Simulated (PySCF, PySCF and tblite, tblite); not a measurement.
# C6H7NO2S: conformers and averaged spectra, part 2 of 2

PySCF and tblite. Atoms count from 0. Earlier steps stand in the parts before.

### 5 Shieldings, conformer 1: LC-wPBE/pcSseg-1 in cyclohexane

The job: settings as JSON, then the geometry in Å.

```
{"job": {"xc": "LC-wPBE", "basis": "pcSseg-1", "solvent": "cyclohexane", "grid": 1, "kind": "nmr", "pop": false}, "charge": 0, "multiplicity": 1}
C     -2.620457     0.831244     0.047151
S     -1.739197    -0.705455    -0.320625
O     -1.920011    -1.047155    -1.706360
O     -2.086893    -1.705821     0.653085
C      0.006579    -0.287118    -0.080506
C      0.965327    -1.262145    -0.284972
C      2.292250    -0.907334    -0.092748
C      2.583671     0.394117     0.291136
C      1.535805     1.285497     0.465994
N      0.266783     0.951247     0.283170
H     -3.678040     0.638537    -0.082054
H     -2.394043     1.101867     1.069000
H     -2.272624     1.584032    -0.646360
H      0.660547    -2.251703    -0.582495
H      3.082301    -1.628838    -0.238986
H      3.602342     0.710517     0.451401
H      1.708664     2.310540     0.764257
```

Standard output:

```text
final grid: 70184 points
cycle   1  E = -835.4022269308  dE =  3.077e+00  |g| = 1.245e+00  |ddm| = 4.160e+00
cycle   2  E = -835.2723563070  dE =  1.299e-01  |g| = 1.596e+00  |ddm| = 2.059e+00
cycle   3  E = -835.7024449694  dE = -4.301e-01  |g| = 8.036e-02  |ddm| = 1.118e+00
cycle   4  E = -835.7036590129  dE = -1.214e-03  |g| = 5.133e-02  |ddm| = 1.515e-01
cycle   5  E = -835.7042651767  dE = -6.062e-04  |g| = 1.227e-02  |ddm| = 5.483e-02
cycle   6  E = -835.7043024526  dE = -3.728e-05  |g| = 3.412e-03  |ddm| = 2.096e-02
cycle   7  E = -835.7043061313  dE = -3.679e-06  |g| = 1.290e-03  |ddm| = 5.285e-03
cycle   8  E = -835.7043068748  dE = -7.435e-07  |g| = 4.234e-04  |ddm| = 2.976e-03
cycle   9  E = -835.7043069500  dE = -7.521e-08  |g| = 2.164e-04  |ddm| = 9.630e-04
cycle  10  E = -835.7043069765  dE = -2.653e-08  |g| = 5.426e-05  |ddm| = 4.349e-04
cycle  11  E = -835.7043069793  dE = -2.786e-09  |g| = 3.455e-05  |ddm| = 1.499e-04
cycle  12  E = -835.7043069797  dE = -3.938e-10  |g| = 1.223e-05  |ddm| = 3.977e-05
converged SCF energy = -835.7043069797

GIAO shielding tensors (ppm)
atom      isotropic    diamagn.    paramagn.     s11        s22        s33       span
  0 C      145.150     254.913    -109.764    117.728    131.708    186.013     68.285
  1 S      193.442    1052.630    -859.188     54.366    211.359    314.599    260.233
  2 O      132.102     399.677    -267.575     75.941    113.992    206.372    130.431
  3 O      132.121     399.687    -267.566     75.835    114.044    206.485    130.651
  4 C       15.544     266.400    -250.856    -77.277      7.494    116.416    193.693
  5 C       60.787     256.117    -195.330    -48.447     37.984    192.823    241.270
  6 C       38.516     252.985    -214.469    -82.323      8.398    189.473    271.796
  7 C       53.040     258.635    -205.595    -66.037     40.218    184.939    250.976
  8 C       31.753     250.590    -218.837    -78.568     19.258    154.570    233.138
  9 N      -64.769     334.525    -399.294   -348.669   -143.207    297.568    646.237
 10 H       28.506      25.515       2.991     25.458     26.722     33.339      7.881
 11 H       28.334      31.112      -2.778     24.749     26.781     33.472      8.723
 12 H       28.328      31.111      -2.784     24.725     26.785     33.473      8.748
 13 H       23.391      32.553      -9.162     19.680     21.709     28.783      9.102
 14 H       23.145      29.997      -6.851     19.960     23.006     26.470      6.509
 15 H       23.803      30.040      -6.238     21.069     23.548     26.790      5.721
 16 H       22.829      30.775      -7.947     18.418     23.703     26.364      7.946
```

It took 41 s on 1 thread of Intel Xeon 6975P-C, shared host; peak memory 1.2 GiB.

In short: HOMO -10.61 eV, LUMO 0.68 eV; dipole 5.64 D.

### 6 Single-point energy, conformer 1: HF/def2-SVP in cyclohexane

Changed since step 5:

```diff
@@ -1,2 +1,2 @@
-{"job": {"xc": "LC-wPBE", "basis": "pcSseg-1", "solvent": "cyclohexane", "grid": 1, "kind": "nmr", "pop": false}, "charge": 0, "multiplicity": 1}
+{"job": {"xc": "HF", "basis": "def2-SVP", "solvent": "cyclohexane", "kind": "sp"}, "charge": 0, "multiplicity": 1}
 C     -2.620457     0.831244     0.047151
```

Standard output:

```text
final grid: 150008 points
cycle   1  E = -832.1575439645  dE =  3.467e+00  |g| = 1.075e+00  |ddm| = 4.758e+00
cycle   2  E = -832.3261354185  dE = -1.686e-01  |g| = 7.412e-01  |ddm| = 1.689e+00
cycle   3  E = -832.4335621109  dE = -1.074e-01  |g| = 1.072e-01  |ddm| = 7.324e-01
cycle   4  E = -832.4369295502  dE = -3.367e-03  |g| = 3.167e-02  |ddm| = 1.996e-01
cycle   5  E = -832.4372338970  dE = -3.043e-04  |g| = 8.827e-03  |ddm| = 4.577e-02
cycle   6  E = -832.4372636525  dE = -2.976e-05  |g| = 2.912e-03  |ddm| = 1.533e-02
cycle   7  E = -832.4372702269  dE = -6.574e-06  |g| = 1.374e-03  |ddm| = 6.870e-03
cycle   8  E = -832.4372719385  dE = -1.712e-06  |g| = 5.630e-04  |ddm| = 3.633e-03
cycle   9  E = -832.4372723168  dE = -3.782e-07  |g| = 2.849e-04  |ddm| = 1.614e-03
cycle  10  E = -832.4372724051  dE = -8.831e-08  |g| = 1.096e-04  |ddm| = 8.597e-04
cycle  11  E = -832.4372724191  dE = -1.400e-08  |g| = 3.969e-05  |ddm| = 3.639e-04
cycle  12  E = -832.4372724207  dE = -1.589e-09  |g| = 1.135e-05  |ddm| = 1.349e-04
cycle  13  E = -832.4372724207  dE = -9.641e-11  |g| = 3.302e-06  |ddm| = 3.521e-05
converged SCF energy = -832.4372724207
```

Run time: 7.8 s. Hardware: 1 thread of Intel Xeon 6975P-C, shared host; peak memory 0.7 GiB.

Key values: HOMO -10.18 eV, LUMO 2.33 eV; dipole 6.22 D.

### 7 The ensemble: properties at LC-wPBE/pcSseg-1 in cyclohexane

The job: settings as JSON, then the geometry in Å.

```
{"job": {"study": "conf", "smiles": "CS(=O)(=O)c1ccccn1", "search": {"seed": 3121, "n_embed": 60, "ff_keep": 14, "window": 1.5, "nmax": 10, "temps": [180, 250, 298.15, 500, 600], "t_ref": 298.15, "order": 0.0005, "w0": 100.0}, "level": {"nmr": {"xc": "LC-wPBE", "basis": "pcSseg-1", "solvent": "cyclohexane", "grid": 1}, "sp": {"xc": "HF", "basis": "def2-SVP", "solvent": "cyclohexane"}, "change": "LC-wPBE/pcSseg-1; solvent cyclohexane; energies HF/def2-SVP; grid level 1", "top": 4}, "kind": "conf"}, "charge": 0, "multiplicity": 1}
C     -2.620457     0.831244     0.047151
S     -1.739197    -0.705455    -0.320625
O     -1.920011    -1.047155    -1.706360
O     -2.086893    -1.705821     0.653085
C      0.006579    -0.287118    -0.080506
C      0.965327    -1.262145    -0.284972
C      2.292250    -0.907334    -0.092748
C      2.583671     0.394117     0.291136
C      1.535805     1.285497     0.465994
N      0.266783     0.951247     0.283170
H     -3.678040     0.638537    -0.082054
H     -2.394043     1.101867     1.069000
H     -2.272624     1.584032    -0.646360
H      0.660547    -2.251703    -0.582495
H      3.082301    -1.628838    -0.238986
H      3.602342     0.710517     0.451401
H      1.708664     2.310540     0.764257
```

Standard output:

```text
conformer  sym    E(xTB)   E(DFT)   G(298.15 K)  weight  dipole/D
    1     Cs      0.000    0.000    0.000   1.0000    6.217

mean shielding (ppm) by class
class atoms           180 K      250 K   298.15 K      500 K      600 K
  0 C  0             145.15     145.15     145.15     145.15     145.15
  1 S  1            193.442    193.442    193.442    193.442    193.442
  2 O  2,3          132.112    132.112    132.112    132.112    132.112
  3 C  4             15.544     15.544     15.544     15.544     15.544
  4 C  5             60.787     60.787     60.787     60.787     60.787
  5 C  6             38.516     38.516     38.516     38.516     38.516
  6 C  7              53.04      53.04      53.04      53.04      53.04
  7 C  8             31.753     31.753     31.753     31.753     31.753
  8 N  9            -64.769    -64.769    -64.769    -64.769    -64.769
  9 H  10,11,12      28.389     28.389     28.389     28.389     28.389
 10 H  13            23.391     23.391     23.391     23.391     23.391
 11 H  14            23.145     23.145     23.145     23.145     23.145
 12 H  15            23.802     23.802     23.802     23.802     23.802
 13 H  16            22.829     22.829     22.829     22.829     22.829
```

Run time: 49 s. Hardware: 1 thread of Intel Xeon 6975P-C, shared host. This counts the runs that the step sums up.

Against the first level, at 298 K (shieldings, ppm; largest changes first):

```
 atoms  B3LYP/pcSseg-1 in chloroform  LC-wPBE/pcSseg-1 in cyclohexane  change
    S1                           168                              193     +26
O2, O3                         117.9                            132.1   +14.2
    C0                         136.0                            145.2    +9.2
    C4                           8.7                             15.5    +6.8
    C7                          47.6                             53.0    +5.4
    C8                          27.4                             31.8    +4.3
    N9                         -69.0                            -64.8    +4.3
    C5                          56.9                             60.8    +3.9
    C6                          35.0                             38.5    +3.5
   H13                         23.71                            23.39   -0.32
```

Weights: from B3LYP/pcSseg-1 in chloroform energies 1: 100 %; from HF/def2-SVP in cyclohexane energies 1: 100 % (with a dispersion term where the level has one and the same thermal terms, so they don't follow from the SCF energies alone). Times: 52 s and 49 s.

### 8 Outcome

The summary covers parts 1 to 2.

```
                                          quantity                                                 value
                                        conformers  1; the first in weight is no. 1 (Cs), 100 % at 298 K
                           root-mean-square dipole                                                5.92 D
averaged 13C shifts (B3LYP/pcSseg-1 in chloroform)           173.8, 155.1, 147.6, 134.9, 125.7, 46.6 ppm
 averaged 1H shifts (B3LYP/pcSseg-1 in chloroform)                      8.77, 8.41, 8.10, 7.78, 3.43 ppm
```

What this shows: The search found one conformer in the window, so the averages are its own values. Going from B3LYP/pcSseg-1 in chloroform to LC-wPBE/pcSseg-1 in cyclohexane moves S1 most, by 26 ppm of raw shielding.
